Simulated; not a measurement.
# Sc2Bi: one candidate structure, part 2 of 2

Where does Sc2Bi go from the start given, cubic Laves (C15) type (Fd-3m, No. 227)?

DFT PBE, scalar-relativistic, plane waves, PAW. Earlier steps stand in the parts before.

### Step 4. Full relaxation

File input.yaml:

```yaml
crystal:
  lattice:
    - [0.0, 4.2507313913, 4.2507313913]
    - [4.2507313913, 0.0, 4.2507313913]
    - [4.2507313913, 4.2507313913, 0.0]
  atoms:
    - { symbol: Sc, position: [0.125, 0.125, 0.125] }
    - { symbol: Sc, position: [0.625, 0.125, 0.125] }
    - { symbol: Sc, position: [0.125, 0.125, 0.625] }
    - { symbol: Sc, position: [0.125, 0.625, 0.125] }
    - { symbol: Bi, position: [0.5, 0.5, 0.5] }
    - { symbol: Bi, position: [0.75, 0.75, 0.75] }
basis:
  ecutwfc: 420
kpoints:
  mp_grid: { grid: [8, 8, 8] }
hamiltonian:
  xc: pbe
scf:
  occupations: { method: gaussian, width: 0.1 }
output:
  forces: true
  stress: true
  eigenvalues: true
relax:
  adjacent_minimum: "off"
  f_tol: 0.01
  max_steps: 80
  cell: { stress_tol: 0.05 }
```

On the command line:

```bash
dft run input.yaml --threads 1 --pin off --max-ram 2560MiB --backend cpu --events-out ev --progress --plain --runs-dir out
```

What it wrote (excerpt; [...] marks lines left out):

```text
Warning: RAYON_NUM_THREADS=1 ignored (pool sized by the plan → 1); use --threads N
[...]
Pseudopotentials: kind: paw
Pseudopotential: Sc, paw, valence charge 11, recommended cutoff 420 eV (normal), Sc.paw
Pseudopotential: Bi, paw, valence charge 15, recommended cutoff 420 eV (normal), Bi.paw
Functional definition: PBE
[...]
Crystal: 6 atoms, lattice volume = 153.611 Å³
Basis set: ecut = 420 eV, 2975 PW (Γ), exchange–correlation on 90×90×90 points (8 copies of the dense FFT grid, shifted against one another)
Bands: 45, of which v1, the nominal top of the filled ones, is band 37 counted from 1 (36 counted from 0)
Symmetry: 48 space group operations
Space group: Fd-3m (ITA 227), of the structure as read, at distance tolerance 5.4e-5 Å
k-points: 29 of 512
[...]
SCF iter   1: F=—  HF=-33336.868901 eV  |F-HF|=—  |Δ(HF+E_count)|=         —  Δρ=3.43e-3  dr2=3.35e-2  ethr=1.77e-3  ⟨swp⟩=7.6  Hψ=5728  notcnv=0
[...]
       -0.000000       0.015869      -0.000000
       -0.000000      -0.000000       0.015869
  P = ⅓ Tr σ = 0.0159 GPa (0.159 kbar)
--- Band table (eV; the first three rows and the last of 29) ---
[...]
--- Relaxed structure (2 steps of the walk, 2 accepted, 1 SCFs on fresh bases) ---
  F+E_penalty+E_count = -33336.86710802 eV   max|allowed force component| = 1.581e-17 eV/Å   (the final SCF, on the basis selected at the relaxed cell)
  cell:  # Å, volume = 152.9431 Å³
    - [3.1846075205597433e-35, 4.24456562014768, 4.24456562014768]
    - [4.24456562014768, 4.458450528783641e-35, 4.24456562014768]
    - [4.24456562014768, 4.24456562014768, 6.369215041119487e-35]
  atoms:
    - { symbol: Sc, position: [0.125, 0.125, 0.125] }
    - { symbol: Sc, position: [0.6250000000000001, 0.125, 0.12499999999999994] }
    - { symbol: Sc, position: [0.125, 0.125, 0.6250000000000001] }
    - { symbol: Sc, position: [0.125, 0.6250000000000001, 0.12499999999999994] }
    - { symbol: Bi, position: [0.5, 0.5, 0.5] }
    - { symbol: Bi, position: [0.7500000000000001, 0.7500000000000001, 0.7500000000000001] }
```

It took 53 s on 1 thread of Arm Neoverse V1, shared host; peak memory 0.51 GiB.

The steps of the relaxation:

| step | E - E(step 1) (eV/cell) | largest force component (eV/Å) | pressure (GPa) | volume (Å³) |
| --- | --- | --- | --- | --- |
| 1 | 0.0000 | 0.0000 | -0.18 | 153.61 |
| 2 | -0.0005 | 0.0000 | 0.02 | 152.94 |
| 3 | -0.0003 | 0.0000 | 0.02 | 152.94 |

Step 1 is the start. Step 3 repeats the geometry before it on a plane-wave basis chosen anew for that cell, so its energy need not be comparable with the rows above.

Lengths and angles in the start's conventional setting:

|  | before | after | change |
| --- | --- | --- | --- |
| a (Å) | 8.501 | 8.489 | -0.1 % |
| b (Å) | 8.501 | 8.489 | -0.1 % |
| c (Å) | 8.501 | 8.489 | -0.1 % |
| volume (Å³/atom) | 25.60 | 25.49 | -0.4 % |
| shortest distance (Å) | 3.006 | 3.001 | -0.1 % |
| space group (0.01 Å) | Fd-3m | Fd-3m | same |

Forces and stress were held to the start's 48 operations: a distortion of lower symmetry was not tested.

### Step 5. Changing settings: xc revpbe, ecutwfc left out

File input.yaml:

```yaml
crystal:
  lattice:
    - [0.0, 4.2445656201, 4.2445656201]
    - [4.2445656201, 0.0, 4.2445656201]
    - [4.2445656201, 4.2445656201, 0.0]
  atoms:
    - { symbol: Sc, position: [0.125, 0.125, 0.125] }
    - { symbol: Sc, position: [0.625, 0.125, 0.125] }
    - { symbol: Sc, position: [0.125, 0.125, 0.625] }
    - { symbol: Sc, position: [0.125, 0.625, 0.125] }
    - { symbol: Bi, position: [0.5, 0.5, 0.5] }
    - { symbol: Bi, position: [0.75, 0.75, 0.75] }
kpoints:
  mp_grid: { grid: [8, 8, 8] }
hamiltonian:
  xc: revpbe
scf:
  occupations: { method: gaussian, width: 0.1 }
output:
  forces: true
  eigenvalues: true
  stress: true
```

On the command line:

```bash
dft run input.yaml --threads 1 --pin off --max-ram 2560MiB --backend cpu --events-out ev --progress --plain --runs-dir out
```

What it wrote (excerpt; [...] marks lines left out):

```text
Warning: RAYON_NUM_THREADS=1 ignored (pool sized by the plan → 1); use --threads N
[...]
Pseudopotentials: kind: paw
Pseudopotential: Sc, paw, valence charge 11, recommended cutoff 420 eV (normal), Sc.paw
Pseudopotential: Bi, paw, valence charge 15, recommended cutoff 420 eV (normal), Bi.paw
Functional definition: revPBE
[...]
Crystal: 6 atoms, lattice volume = 152.943 Å³
Basis set: ecut = 420 eV, 2975 PW (Γ), exchange–correlation on 90×90×90 points (8 copies of the dense FFT grid, shifted against one another)
Bands: 45, of which v1, the nominal top of the filled ones, is band 37 counted from 1 (36 counted from 0)
Symmetry: 48 space group operations
Space group: Fd-3m (ITA 227), of the structure as read, at distance tolerance 5.3e-5 Å
k-points: 29 of 512
[...]
SCF iter   1: F=—  HF=-33371.353624 eV  |F-HF|=—  |Δ(HF+E_count)|=         —  Δρ=3.38e-3  dr2=2.70e-2  ethr=1.77e-3  ⟨swp⟩=7.7  Hψ=5821  notcnv=0
[...]
SCF iter   6: F=-33371.352764 eV  HF=-33371.352764 eV  |F-HF|=3.34e-9  |Δ(HF+E_count)|=   1.84e-7  Δρ=4.25e-6  dr2=2.68e-8  ethr=1.35e-10  ⟨swp⟩=11.8  Hψ=6446  notcnv=0
[...]
SCF converged after 6 iterations
Free energy (F): -33371.352764 eV
[...]
E sigma→0 (E₀):  -33371.334345 eV
Entropy (-TS):   -0.036837 eV (-6.140 meV/atom)
Fermi energy:    11.250109 eV
[...]
--- Forces (eV/Å), atoms counted from 1 ---
  atom   1  Sc     0.00000000    -0.00000000    -0.00000000
  atom   2  Sc     0.00000000    -0.00000000    -0.00000000
  atom   3  Sc     0.00000000    -0.00000000     0.00000000
  atom   4  Sc     0.00000000     0.00000000    -0.00000000
  atom   5  Bi     0.00000000    -0.00000000    -0.00000000
  atom   6  Bi     0.00000000     0.00000000    -0.00000000
[...]
--- Stress (GPa, compression-positive) ---
        1.422982       0.000000       0.000000
        0.000000       1.422982       0.000000
        0.000000       0.000000       1.422982
  P = ⅓ Tr σ = 1.4230 GPa (14.230 kbar)
--- Band table (eV; the first three rows and the last of 29) ---
[...]
```

It took 14 s on 1 thread of Arm Neoverse V1, shared host; peak memory 0.49 GiB.

```
    run     ending   energy change  pressure (GPa)  gap (eV)  force (eV/Å)  cycles  time
 step 4  converged               -             0.0      0.00          0.00       -  53 s
variant  converged  not comparable             1.4      0.00          0.00       6  14 s
```

A change of functional puts the total energy on another scale; the pressure goes from 0.0 to 1.4 GPa. At this fixed cell a higher pressure means that this functional prefers a larger volume than the reference.

### Step 6. Results

This closing draws on all 2 parts. Changes of volume or cell count from the first structure of part 1.

Formation energies count from the elements, computed with the same settings in runs not shown here.

```
                          quantity                                                                      value
               cell (conventional)  a = 8.489 Å, b = 8.489 Å, c = 8.489 Å, α = 90.00°, β = 90.00°, γ = 90.00°
                       space group                                                            Fd-3m (No. 227)
                            volume                                                              25.49 Å³/atom
                   gap on the mesh                                                               none (metal)
formation energy from the elements                                                             -0.085 eV/atom
```

**Reading.** The space group stayed Fd-3m, and from the first guess the volume went from 23.33 to 25.49 Å³/atom. With -0.08 eV/atom it lies under the elements, which doesn't yet make it stable against other compounds of them. The runs treat Bi without spin-orbit coupling.
